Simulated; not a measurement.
**CaAlTe: a trial structure relaxed**

Aim: relax a trial structure of CaAlTe and see where it ends.

Program: an electronic-structure code. Level of theory: DFT PBE, scalar-relativistic, plane waves, PAW. These are calculated values, not measurements.

**1. The starting structure**

The structure is tetragonal, space group P4/mmm (No. 123). Conventional cell: a = 3.682 Å, b = 3.682 Å, c = 5.061 Å, α = 90.00°, β = 90.00°, γ = 90.00°. Ca (site symmetry 4/mmm) has 2 Al at 2.53 Å and 4 Te at 2.60 Å as nearest neighbours. Al (site symmetry 4/mmm) is surrounded by 2 Ca at 2.53 Å. Te (site symmetry 4/mmm) has 4 Ca at 2.60 Å as nearest neighbours.

Coordinates:

```
Ca Al Te
1.0
     3.68151    0.00000    0.00000
     0.00000    3.68151    0.00000
     0.00000    0.00000    5.06120
Ca Al Te
1 1 1
Direct
  0.00000 0.00000 0.00000
  0.00000 0.00000 0.50000
  0.50000 0.50000 0.00000
```

The cell is invented: species swapped into a database cell of TiOF (P4/mmm, No. 123), with Ca on the Ti sites, Te on the O sites and Al on the F sites. The dimensions are guesses.

**2. The guess as it stands, on a coarse mesh**

Contents of input.yaml:

```yaml
crystal:
  lattice:
    - [3.68150526, 0.0, 0.0]
    - [0.0, 3.68150526, 0.0]
    - [0.0, 0.0, 5.06119976]
  atoms:
    - { symbol: Ca, position: [0.0, 0.0, 0.0] }
    - { symbol: Al, position: [0.0, 0.0, 0.5] }
    - { symbol: Te, position: [0.5, 0.5, 0.0] }
basis:
  ecutwfc: 420
kpoints:
  mp_grid: { grid: [6, 6, 4] }
hamiltonian:
  xc: pbe
scf:
  occupations: { method: gaussian, width: 0.1 }
  lower_state_search: "off"
output:
  forces: true
  stress: true
  eigenvalues: true
```

On the command line:

```
dft run input.yaml --threads 1 --pin off --max-ram 2048MiB --backend cpu --events-out ev --progress --plain --runs-dir out
```

Standard output (excerpt; [...] marks lines left out):

```text
Warning: RAYON_NUM_THREADS=1 ignored (pool sized by the plan → 1); use --threads N
[...]
Pseudopotentials: kind: paw
Pseudopotential: Ca, paw, valence charge 10, recommended cutoff 420 eV (normal), Ca.paw
Pseudopotential: Al, paw, valence charge 3, recommended cutoff 420 eV (normal), Al.paw
Pseudopotential: Te, paw, valence charge 16, recommended cutoff 420 eV (normal), Te.paw
Functional definition: PBE
[...]
Crystal: 3 atoms, lattice volume = 68.597 Å³
Basis set: ecut = 420 eV, 1329 PW (Γ), exchange–correlation on 50×50×72 points (8 copies of the dense FFT grid, shifted against one another)
Bands: 19, of which v1, the nominal top of the filled ones, is band 15 counted from 1 (14 counted from 0)
Symmetry: 16 space group operations
Space group: P4/mmm (ITA 123), of the structure as read, at distance tolerance 4.1e-5 Å
k-points: 30 of 144
[...]
SCF iter   1: F=—  HF=-9331.545986 eV  |F-HF|=—  |Δ(HF+E_count)|=         —  Δρ=5.58e-3  dr2=7.44e-2  ethr=1.77e-3  ⟨swp⟩=7.1  Hψ=3266  notcnv=0
[...]
SCF iter   7: F=-9331.523623 eV  HF=-9331.523623 eV  |F-HF|=8.72e-9  |Δ(HF+E_count)|=   1.72e-7  Δρ=8.65e-6  dr2=7.06e-8  ethr=3.45e-10  ⟨swp⟩=7.8  Hψ=3101  notcnv=0
[...]
SCF converged after 7 iterations
Free energy (F): -9331.523623 eV
[...]
E sigma→0 (E₀):  -9331.516892 eV
Entropy (-TS):   -0.013462 eV (-4.487 meV/atom)
Fermi energy:    9.875692 eV
[...]
--- Forces (eV/Å), atoms counted from 1 ---
  atom   1  Ca    -0.00000000     0.00000000     0.00000000
  atom   2  Al    -0.00000000     0.00000000     0.00000000
  atom   3  Te     0.00000000     0.00000000     0.00000000
[...]
--- Stress (GPa, compression-positive) ---
       34.794748       0.000000       0.000000
        0.000000      34.794748       0.000000
        0.000000       0.000000      24.214292
  P = ⅓ Tr σ = 31.2679 GPa (312.679 kbar)
--- Band table (eV; the first three rows and the last of 30) ---
  k-point 0: bands = ["-29.8210", "-27.0236", "-27.0016", "-26.9992", "-26.9992", "-26.9525", "-11.2552", "-11.0594", "-11.0594", "-2.5874", "4.2179", "6.2310", "9.3314", "9.3314", "9.9633", "13.0981", "13.0981", "13.5981", "14.0222"]
[...]
```

Run time: 2.5 s. Hardware: 1 thread of Arm Neoverse V1, shared host; peak memory 0.33 GiB.

From the probe: pressure 31.3 GPa, largest force 0.00 eV/Å, gap on this mesh none (metal). A guess like this is first relaxed loosely on the coarse mesh.

**3. A loose first relaxation**

Edit input.yaml of step 2 so:

```diff
@@ -22 +22,6 @@
   eigenvalues: true
+relax:
+  adjacent_minimum: "off"
+  f_tol: 0.04
+  max_steps: 70
+  cell: { stress_tol: 0.4 }
```

On the command line:

```
dft run input.yaml --threads 1 --pin off --max-ram 2048MiB --backend cpu --events-out ev --progress --plain --runs-dir out
```

Standard output:

```text
Warning: RAYON_NUM_THREADS=1 ignored (pool sized by the plan → 1); use --threads N
Engine: dft, aarch64-unknown-linux-gnu
Pseudopotentials: kind: paw
Pseudopotential: Ca, paw, valence charge 10, recommended cutoff 420 eV (normal), Ca.paw
Pseudopotential: Al, paw, valence charge 3, recommended cutoff 420 eV (normal), Al.paw
Pseudopotential: Te, paw, valence charge 16, recommended cutoff 420 eV (normal), Te.paw
Functional definition: PBE
  parameter kappa = 0.804
  parameter beta = 0.06672455060314922
  exchange = pbe_x(kappa = kappa, mu = beta*pi^2/3)
  correlation = pbe_c(beta = beta)
Crystal: 3 atoms, lattice volume = 68.597 Å³
Basis set: ecut = 420 eV, 1329 PW (Γ), exchange–correlation on 50×50×72 points (8 copies of the dense FFT grid, shifted against one another)
Bands: 19, of which v1, the nominal top of the filled ones, is band 15 counted from 1 (14 counted from 0)
Symmetry: 16 space group operations
Space group: P4/mmm (ITA 123), of the structure as read, at distance tolerance 4.1e-5 Å
k-points: 30 of 144
Non-local potential: Ca, projectors of the file, l = 0: 3, l = 1: 2, l = 2: 2
Non-local potential: Al, projectors of the file, l = 0: 2, l = 1: 2, l = 2: 1
Non-local potential: Te, projectors of the file, l = 0: 2, l = 1: 2, l = 2: 2, l = 3: 2
PAW form: soft (Blöchl's): semilocal exchange-correlation on the pseudo side does not see the compensation charge
PAW one-centre angular grid: Ca, 110 points (default); XC on 64 Gauss nodes
PAW one-centre angular grid: Al, 110 points (default); XC on 64 Gauss nodes
PAW one-centre angular grid: Te, 590 points (default); XC on 64 Gauss nodes
Initial density: superposition of atomic densities (neutral atoms: chi_scale 0, normalization atom), corrected by the library's trained network
Initial wavefunctions: pseudopotential atomic-orbital guess
Functional: x = pbe(κ = 0.804, μ = 0.2195149727645171), c = pbe(β = 0.06672455060314922)
SCF iter   1: F=—  HF=-9331.545986 eV  |F-HF|=—  |Δ(HF+E_count)|=         —  Δρ=5.58e-3  dr2=7.44e-2  ethr=1.77e-3  ⟨swp⟩=7.1  Hψ=3266  notcnv=0
preconditioner: auto → Kerker (q_TF=auto, 2.364 Å⁻¹)  [metal: Δε(μ)=0.016 eV  Ē_g=7.131 eV  σ=0.100 eV  W_gap=0.09  n_scr=14 (ndim 8)  ℏωp=14.9 eV  f_vac=0.000  D(μ)=2.45/eV (n_scr^D=20)]
SCF iter   2: F=—  HF=-9331.532037 eV  |F-HF|=—  |Δ(HF+E_count)|=   1.39e-2  Δρ=3.34e-3  dr2=3.10e-2  ethr=2.57e-4  ⟨swp⟩=1.9  Hψ=896  notcnv=0  defer=4
SCF iter   3: F=—  HF=-9331.523706 eV  |F-HF|=—  |Δ(HF+E_count)|=   8.33e-3  Δρ=7.63e-4  dr2=1.13e-3  ethr=1.07e-4  ⟨swp⟩=2.0  Hψ=823  notcnv=0  defer=4
SCF iter   4: F=—  HF=-9331.523562 eV  |F-HF|=—  |Δ(HF+E_count)|=   1.44e-4  Δρ=2.90e-4  dr2=1.40e-4  ethr=3.91e-6  ⟨swp⟩=2.1  Hψ=739  notcnv=0  defer=4
SCF iter   5: F=—  HF=-9331.523576 eV  |F-HF|=—  |Δ(HF+E_count)|=   1.40e-5  Δρ=8.43e-5  dr2=7.27e-6  ethr=4.84e-7  ⟨swp⟩=2.0  Hψ=744  notcnv=0  defer=4
SCF iter   6: F=—  HF=-9331.523623 eV  |F-HF|=—  |Δ(HF+E_count)|=   4.69e-5  Δρ=2.60e-5  dr2=7.81e-7  ethr=2.51e-8  ⟨swp⟩=2.1  Hψ=799  notcnv=0  defer=6
SCF iter   7: F=-9331.523623 eV  HF=-9331.523623 eV  |F-HF|=8.72e-9  |Δ(HF+E_count)|=   1.72e-7  Δρ=8.65e-6  dr2=7.06e-8  ethr=3.45e-10  ⟨swp⟩=7.8  Hψ=3101  notcnv=0
SCF 1 converged in 7 iterations: F = -9331.523623 eV  dr2 = 7.06e-8
relax step   1: F+E_penalty+E_count = -9331.52362312 eV  Δ(F+E_penalty+E_count) = +0.000e0 eV  max|allowed force component| = 4.199e-30 eV/Å  Δτ_max = 0.0000 Å  P = +31.268 GPa  Ω = 68.597 Å³  (7 SCF iters, dr2 threshold 1.00e-7 eV, accepted)
Crystal: 3 atoms, lattice volume = 77.875 Å³
Basis set: ecut = 420 eV, 1529 PW (Γ), exchange–correlation on 50×50×72 points (8 copies of the dense FFT grid, shifted against one another)
Initial density: handed on by an earlier stage of this run
Initial wavefunctions: those handed on with the density
iter 1 solved again at ethr=8.04e-4 eV; its pass at ethr=3.10e-3 eV (dr2=2.33e-1 eV) is discarded
SCF iter   1: F=—  HF=-9333.018930 eV  |F-HF|=—  |Δ(HF+E_count)|=         —  Δρ=9.58e-3  dr2=2.33e-1  ethr=8.04e-4  ⟨swp⟩=1.0  Hψ=3971  notcnv=0
preconditioner: auto → Kerker (q_TF=auto, 2.314 Å⁻¹)  [metal: Δε(μ)=0.076 eV  Ē_g=6.914 eV  σ=0.100 eV  W_gap=0.41  n_scr=18 (ndim 8)  ℏωp=14.0 eV  f_vac=0.005  D(μ)=2.76/eV (n_scr^D=20)]
SCF iter   2: F=—  HF=-9332.969435 eV  |F-HF|=—  |Δ(HF+E_count)|=   4.95e-2  Δρ=5.29e-3  dr2=8.12e-2  ethr=8.04e-4  ⟨swp⟩=2.1  Hψ=711  notcnv=0
SCF iter   3: F=—  HF=-9332.946325 eV  |F-HF|=—  |Δ(HF+E_count)|=   2.31e-2  Δρ=1.52e-3  dr2=5.64e-3  ethr=2.80e-4  ⟨swp⟩=2.1  Hψ=866  notcnv=0
SCF iter   4: F=—  HF=-9332.945378 eV  |F-HF|=—  |Δ(HF+E_count)|=   9.47e-4  Δρ=5.50e-4  dr2=7.19e-4  ethr=1.95e-5  ⟨swp⟩=2.4  Hψ=717  notcnv=0
SCF iter   5: F=—  HF=-9332.945412 eV  |F-HF|=—  |Δ(HF+E_count)|=   3.36e-5  Δρ=1.72e-4  dr2=4.31e-5  ethr=2.48e-6  ⟨swp⟩=2.1  Hψ=776  notcnv=0
SCF iter   6: F=—  HF=-9332.945431 eV  |F-HF|=—  |Δ(HF+E_count)|=   1.87e-5  Δρ=8.18e-5  dr2=8.52e-6  ethr=1.49e-7  ⟨swp⟩=2.0  Hψ=983  notcnv=0
SCF iter   7: F=—  HF=-9332.945438 eV  |F-HF|=—  |Δ(HF+E_count)|=   7.36e-6  Δρ=1.99e-5  dr2=4.35e-7  ethr=2.94e-8  ⟨swp⟩=2.1  Hψ=765  notcnv=0
SCF iter   8: F=-9332.945438 eV  HF=-9332.945438 eV  |F-HF|=6.56e-9  |Δ(HF+E_count)|=   2.79e-7  Δρ=3.99e-6  dr2=1.57e-8  ethr=1.03e-9  ⟨swp⟩=6.7  Hψ=2536  notcnv=0
SCF 2 converged in 8 iterations: F = -9332.945438 eV  dr2 = 1.57e-8
relax step   2: F+E_penalty+E_count = -9332.94543832 eV  Δ(F+E_penalty+E_count) = -1.422e0 eV  max|allowed force component| = 6.160e-29 eV/Å  Δτ_max = 0.0000 Å  P = +18.069 GPa  Ω = 77.875 Å³  energy of the carried Pulay correction = -1.267e-3 eV  (8 SCF iters, dr2 threshold 3.00e-7 eV, accepted)
Crystal: 3 atoms, lattice volume = 87.736 Å³
Basis set: ecut = 420 eV, 1715 PW (Γ), exchange–correlation on 50×50×72 points (8 copies of the dense FFT grid, shifted against one another)
iter 1 solved again at ethr=6.92e-4 eV; its pass at ethr=3.10e-3 eV (dr2=2.01e-1 eV) is discarded
SCF iter   1: F=—  HF=-9333.847985 eV  |F-HF|=—  |Δ(HF+E_count)|=         —  Δρ=8.40e-3  dr2=2.02e-1  ethr=6.92e-4  ⟨swp⟩=1.0  Hψ=3915  notcnv=0
preconditioner: auto → Kerker (q_TF=auto, 2.269 Å⁻¹)  [metal: Δε(μ)=0.023 eV  Ē_g=6.660 eV  σ=0.100 eV  W_gap=0.13  n_scr=18 (ndim 8)  ℏωp=13.1 eV  f_vac=0.009  D(μ)=3.32/eV (n_scr^D=28)]
SCF iter   2: F=—  HF=-9333.805985 eV  |F-HF|=—  |Δ(HF+E_count)|=   4.20e-2  Δρ=4.38e-3  dr2=6.38e-2  ethr=6.92e-4  ⟨swp⟩=2.0  Hψ=710  notcnv=0
SCF iter   3: F=—  HF=-9333.788683 eV  |F-HF|=—  |Δ(HF+E_count)|=   1.73e-2  Δρ=1.37e-3  dr2=4.99e-3  ethr=2.20e-4  ⟨swp⟩=2.0  Hψ=839  notcnv=0
SCF iter   4: F=—  HF=-9333.788117 eV  |F-HF|=—  |Δ(HF+E_count)|=   5.67e-4  Δρ=5.36e-4  dr2=7.55e-4  ethr=1.72e-5  ⟨swp⟩=2.3  Hψ=829  notcnv=0
SCF iter   5: F=—  HF=-9333.788117 eV  |F-HF|=—  |Δ(HF+E_count)|=   7.20e-7  Δρ=1.87e-4  dr2=7.74e-5  ethr=2.60e-6  ⟨swp⟩=2.0  Hψ=977  notcnv=0
SCF iter   6: F=—  HF=-9333.788254 eV  |F-HF|=—  |Δ(HF+E_count)|=   1.37e-4  Δρ=7.86e-5  dr2=9.87e-6  ethr=2.67e-7  ⟨swp⟩=2.4  Hψ=901  notcnv=0
SCF iter   7: F=—  HF=-9333.788265 eV  |F-HF|=—  |Δ(HF+E_count)|=   1.06e-5  Δρ=2.00e-5  dr2=4.46e-7  ethr=3.40e-8  ⟨swp⟩=2.1  Hψ=732  notcnv=0
SCF iter   8: F=-9333.788265 eV  HF=-9333.788265 eV  |F-HF|=2.55e-9  |Δ(HF+E_count)|=   4.10e-7  Δρ=4.90e-6  dr2=2.52e-8  ethr=1.03e-9  ⟨swp⟩=6.7  Hψ=2580  notcnv=0
SCF 3 converged in 8 iterations: F = -9333.788265 eV  dr2 = 2.52e-8
relax step   3: F+E_penalty+E_count = -9333.78826527 eV  Δ(F+E_penalty+E_count) = -8.428e-1 eV  max|allowed force component| = 1.788e-29 eV/Å  Δτ_max = 0.0000 Å  P = +10.066 GPa  Ω = 87.736 Å³  energy of the carried Pulay correction = -2.453e-3 eV  (8 SCF iters, dr2 threshold 3.00e-7 eV, accepted)
[... 13 lines left out ...]
relax step   4: F+E_penalty+E_count = -9334.24674085 eV  Δ(F+E_penalty+E_count) = -4.585e-1 eV  max|allowed force component| = 1.229e-29 eV/Å  Δτ_max = 0.0000 Å  P = +4.764 GPa  Ω = 97.815 Å³  energy of the carried Pulay correction = -3.523e-3 eV  (8 SCF iters, dr2 threshold 3.00e-7 eV, accepted)
[... 13 lines left out ...]
relax step   5: F+E_penalty+E_count = -9334.42401573 eV  Δ(F+E_penalty+E_count) = -1.773e-1 eV  max|allowed force component| = 3.632e-29 eV/Å  Δτ_max = 0.0000 Å  P = +1.120 GPa  Ω = 107.505 Å³  energy of the carried Pulay correction = -4.441e-3 eV  (8 SCF iters, dr2 threshold 3.00e-7 eV, accepted)
[... 12 lines left out ...]
relax step   6: F+E_penalty+E_count = -9334.43759169 eV  Δ(F+E_penalty+E_count) = -1.358e-2 eV  max|allowed force component| = 1.626e-29 eV/Å  Δτ_max = 0.0000 Å  P = +0.017 GPa  Ω = 111.003 Å³  energy of the carried Pulay correction = -4.749e-3 eV  (7 SCF iters, dr2 threshold 3.00e-7 eV, accepted)
[... 13 lines left out ...]
relax step   7: F+E_penalty+E_count = -9334.51598512 eV  Δ(F+E_penalty+E_count) = -7.839e-2 eV  max|allowed force component| = 1.529e-29 eV/Å  Δτ_max = 0.0000 Å  P = +1.187 GPa  Ω = 111.003 Å³  stress off target by 1.61e0 GPa  SCF on the basis re-selected at this cell (its energy is not comparable with the rows above)  (8 SCF iters)
[... 13 lines left out ...]
relax step   8: F+E_penalty+E_count = -9334.53793435 eV  Δ(F+E_penalty+E_count) = -2.195e-2 eV  max|allowed force component| = 3.862e-31 eV/Å  Δτ_max = 0.0000 Å  P = +0.424 GPa  Ω = 114.979 Å³  energy of the carried Pulay correction = -3.503e-4 eV  (7 SCF iters, dr2 threshold 3.00e-7 eV, accepted)
[... 12 lines left out ...]
relax step   9: F+E_penalty+E_count = -9334.54232930 eV  Δ(F+E_penalty+E_count) = -4.395e-3 eV  max|allowed force component| = 2.112e-30 eV/Å  Δτ_max = 0.0000 Å  P = +0.057 GPa  Ω = 117.445 Å³  energy of the carried Pulay correction = -6.106e-4 eV  (7 SCF iters, dr2 threshold 3.00e-7 eV, accepted)
iter 1 solved again at ethr=6.66e-7 eV; its pass at ethr=3.10e-3 eV (dr2=1.93e-4 eV) is discarded
SCF iter   1: F=—  HF=-9334.541505 eV  |F-HF|=—  |Δ(HF+E_count)|=         —  Δρ=1.93e-4  dr2=2.56e-6  ethr=6.66e-7  ⟨swp⟩=3.2  Hψ=4975  notcnv=0
preconditioner: auto → LDOS  [metal: Δε(μ)=0.022 eV  Ē_g=5.986 eV  σ=0.100 eV  W_gap=0.12  n_scr=20 (ndim 8)  ℏωp=11.4 eV  f_vac=0.022  D(μ)=4.07/eV (n_scr^D=36)  β→1.0]
SCF iter   2: F=—  HF=-9334.542909 eV  |F-HF|=—  |Δ(HF+E_count)|=   1.40e-3  Δρ=1.51e-5  dr2=6.28e-7  ethr=8.82e-9  ⟨swp⟩=2.9  Hψ=1064  notcnv=0
SCF iter   3: F=—  HF=-9334.542908 eV  |F-HF|=—  |Δ(HF+E_count)|=   6.37e-7  Δρ=5.28e-6  dr2=7.12e-8  ethr=2.16e-9  ⟨swp⟩=2.1  Hψ=674  notcnv=0
SCF iter   4: F=—  HF=-9334.542909 eV  |F-HF|=—  |Δ(HF+E_count)|=   6.16e-7  Δρ=1.84e-6  dr2=1.11e-8  ethr=2.45e-10  ⟨swp⟩=2.0  Hψ=704  notcnv=0
SCF iter   5: F=—  HF=-9334.542909 eV  |F-HF|=—  |Δ(HF+E_count)|=   9.26e-9  Δρ=8.94e-7  dr2=2.89e-9  ethr=6.62e-12  ⟨swp⟩=7.0  Hψ=2597  notcnv=0
SCF iter   6: F=-9334.542909 eV  HF=-9334.542909 eV  |F-HF|=2.69e-10  |Δ(HF+E_count)|=  1.20e-10  Δρ=4.73e-7  dr2=6.18e-10  ethr=6.62e-12  ⟨swp⟩=4.7  Hψ=1825  notcnv=0
SCF 10 converged in 6 iterations: F = -9334.542909 eV  dr2 = 6.18e-10
relax step  10: F+E_penalty+E_count = -9334.54290883 eV  Δ(F+E_penalty+E_count) = -5.795e-4 eV  max|allowed force component| = 2.712e-31 eV/Å  Δτ_max = 0.0000 Å  P = +0.054 GPa  Ω = 117.445 Å³  stress off target by 5.84e-2 GPa  SCF on the basis re-selected at this cell (its energy is not comparable with the rows above)  (6 SCF iters)
basis re-selected at this cell: Δ(F+E_penalty+E_count) = -5.795e-4 eV, ΔP = -0.002 GPa vs the last step (what re-selecting the basis moved, of the pressure what is left beyond the Pulay correction that the steps carried, after the strain that the cell walked since its last selection, with what the two solves' SCF thresholds leave and, on support functions, any second-order correction that the steps lacked; it is no measure of the basis error at this ecutwfc). This SCF's stress stands 5.84e-2 GPa from its target on what of the cell is left free (relax.cell.stress_tol is 4.00e-1 GPa) and its largest allowed force component is 2.71e-31 eV/Å (relax.f_tol is 4.00e-2 eV/Å): within both
SCF converged after 6 iterations
Free energy (F): -9334.542909 eV
Harris-Foulkes:  -9334.542909 eV  (|F-HF|=2.69e-10)
Internal energy: -9334.522537 eV  (E = F + TS)
E sigma→0 (E₀):  -9334.532723 eV
Entropy (-TS):   -0.020372 eV (-6.791 meV/atom)
Fermi energy:    4.477675 eV
--- Per-component energies (eV) ---
  E_band       = -490.154609
  E_kinetic    = 476.052832
  E_local      = -3201.863207  (includes V_loc(G=0)·N_el)
  E_nonlocal   = -234.383927
  E_hartree    = 1609.274200
  E_xc         = -297.837012
  E_vxc        = -299.621423  (∫ρ·V_xc dr)
  E_paw        = -5988.255623  (= ΣΔE_a)
  E_vpaw       = -448.888258  (= ΣTr[D̂ρ^β])
  E_aug_tail   = -0.000183  (compensation charges beyond the density's cutoff)
  E_ewald      = -1697.509615
  E_smearing   = -0.020372  (= −TS)
  E_closure    = -0.000000  (closes the sum)
  Σ components = -9334.542909   (vs F -9334.542909, Δ=0.00e0)
--- Forces (eV/Å), atoms counted from 1 ---
  atom   1  Ca     0.00000000     0.00000000     0.00000000
  atom   2  Al    -0.00000000     0.00000000     0.00000000
  atom   3  Te     0.00000000     0.00000000     0.00000000
  max |Σ_I F_I| component: 3.94e-31 eV/Å
--- Stress (GPa, compression-positive) ---
        0.058377       0.000000       0.000000
        0.000000       0.058377       0.000000
        0.000000       0.000000       0.045974
  P = ⅓ Tr σ = 0.0542 GPa (0.542 kbar)
--- Band table (eV; the first three rows and the last of 30) ---
  k-point 0: bands = ["-36.3942", "-31.8328", "-31.8036", "-31.8036", "-31.7524", "-31.7360", "-17.4890", "-17.4170", "-17.4170", "-6.4138", "-0.5830", "1.8836", "3.3464", "3.3464", "5.8096", "6.0574", "7.1089", "7.1089", "7.7034"]
  k-point 1: bands = ["-36.3942", "-31.8328", "-31.8036", "-31.8036", "-31.7524", "-31.7360", "-17.4895", "-17.4170", "-17.4170", "-6.4034", "-0.7084", "2.3239", "3.3743", "3.3743", "4.9361", "5.8504", "6.5362", "6.5362", "7.7301"]
  k-point 2: bands = ["-36.3941", "-31.8328", "-31.8036", "-31.8036", "-31.7524", "-31.7360", "-17.4900", "-17.4170", "-17.4170", "-6.3928", "-0.8186", "3.2795", "3.4039", "3.4039", "3.5986", "5.8937", "6.2409", "6.2409", "7.7348"]
  k-point 29: bands = ["-36.3919", "-31.8326", "-31.8039", "-31.8039", "-31.7511", "-31.7337", "-17.4843", "-17.4478", "-17.4478", "-5.8970", "0.7679", "1.7209", "1.7209", "3.0159", "4.0235", "4.0235", "4.1431", "8.0914", "8.2192"]
--- Relaxed structure (8 steps of the walk, 8 accepted, 2 SCFs on fresh bases) ---
  F+E_penalty+E_count = -9334.54290883 eV   max|allowed force component| = 2.712e-31 eV/Å   (the final SCF, on the basis selected at the relaxed cell)
  cell:  # Å, volume = 117.4451 Å³
    - [4.325990987693319, 3.4641322482389656e-34, 0.0]
    - [3.4641322482389656e-34, 4.325990987693319, 0.0]
    - [0.0, 0.0, 6.275720986419361]
  atoms:
    - { symbol: Ca, position: [-4.3467525413556556e-35, 7.891962658182976e-36, 0.0] }
    - { symbol: Al, position: [-7.679896095857561e-35, -5.9783080581272796e-36, 0.49999999999999994] }
    - { symbol: Te, position: [0.5, 0.5, 0.0] }
```

Run time: 36 s. Hardware: 1 thread of Arm Neoverse V1, shared host; peak memory 0.39 GiB.

Relaxation path:

| step | energy from step 1 (eV/cell) | largest force component (eV/Å) | pressure (GPa) | volume (Å³) |
| --- | --- | --- | --- | --- |
| 1 | 0.0000 | 0.0000 | 31.27 | 68.60 |
| 2 | -1.4218 | 0.0000 | 18.07 | 77.87 |
| 3 | -2.2646 | 0.0000 | 10.07 | 87.74 |
| 4 | -2.7231 | 0.0000 | 4.76 | 97.82 |
| 5 | -2.9004 | 0.0000 | 1.12 | 107.50 |
| 6 | -2.9140 | 0.0000 | 0.02 | 111.00 |
| 7 | -2.9924 | 0.0000 | 1.19 | 111.00 |
| 8 | -3.0143 | 0.0000 | 0.42 | 114.98 |
| 9 | -3.0187 | 0.0000 | 0.06 | 117.45 |
| 10 | -3.0193 | 0.0000 | 0.05 | 117.45 |

Step 1 is the start. Steps 7, 10 each repeat the geometry before them on a plane-wave basis chosen anew, so the energy can jump there without any move.

|  | before | after | change |
| --- | --- | --- | --- |
| a (Å) | 3.682 | 4.326 | +17.5 % |
| b (Å) | 3.682 | 4.326 | +17.5 % |
| c (Å) | 5.061 | 6.276 | +24.0 % |
| volume (Å³/atom) | 22.87 | 39.15 | +71.2 % |
| shortest distance (Å) | 2.531 | 3.059 | +20.9 % |
| space group (0.01 Å) | P4/mmm | P4/mmm | same |

The run keeps the 16 symmetry operations of the start, so it could not have lowered the symmetry.

(Continued in part 2 of 2.)
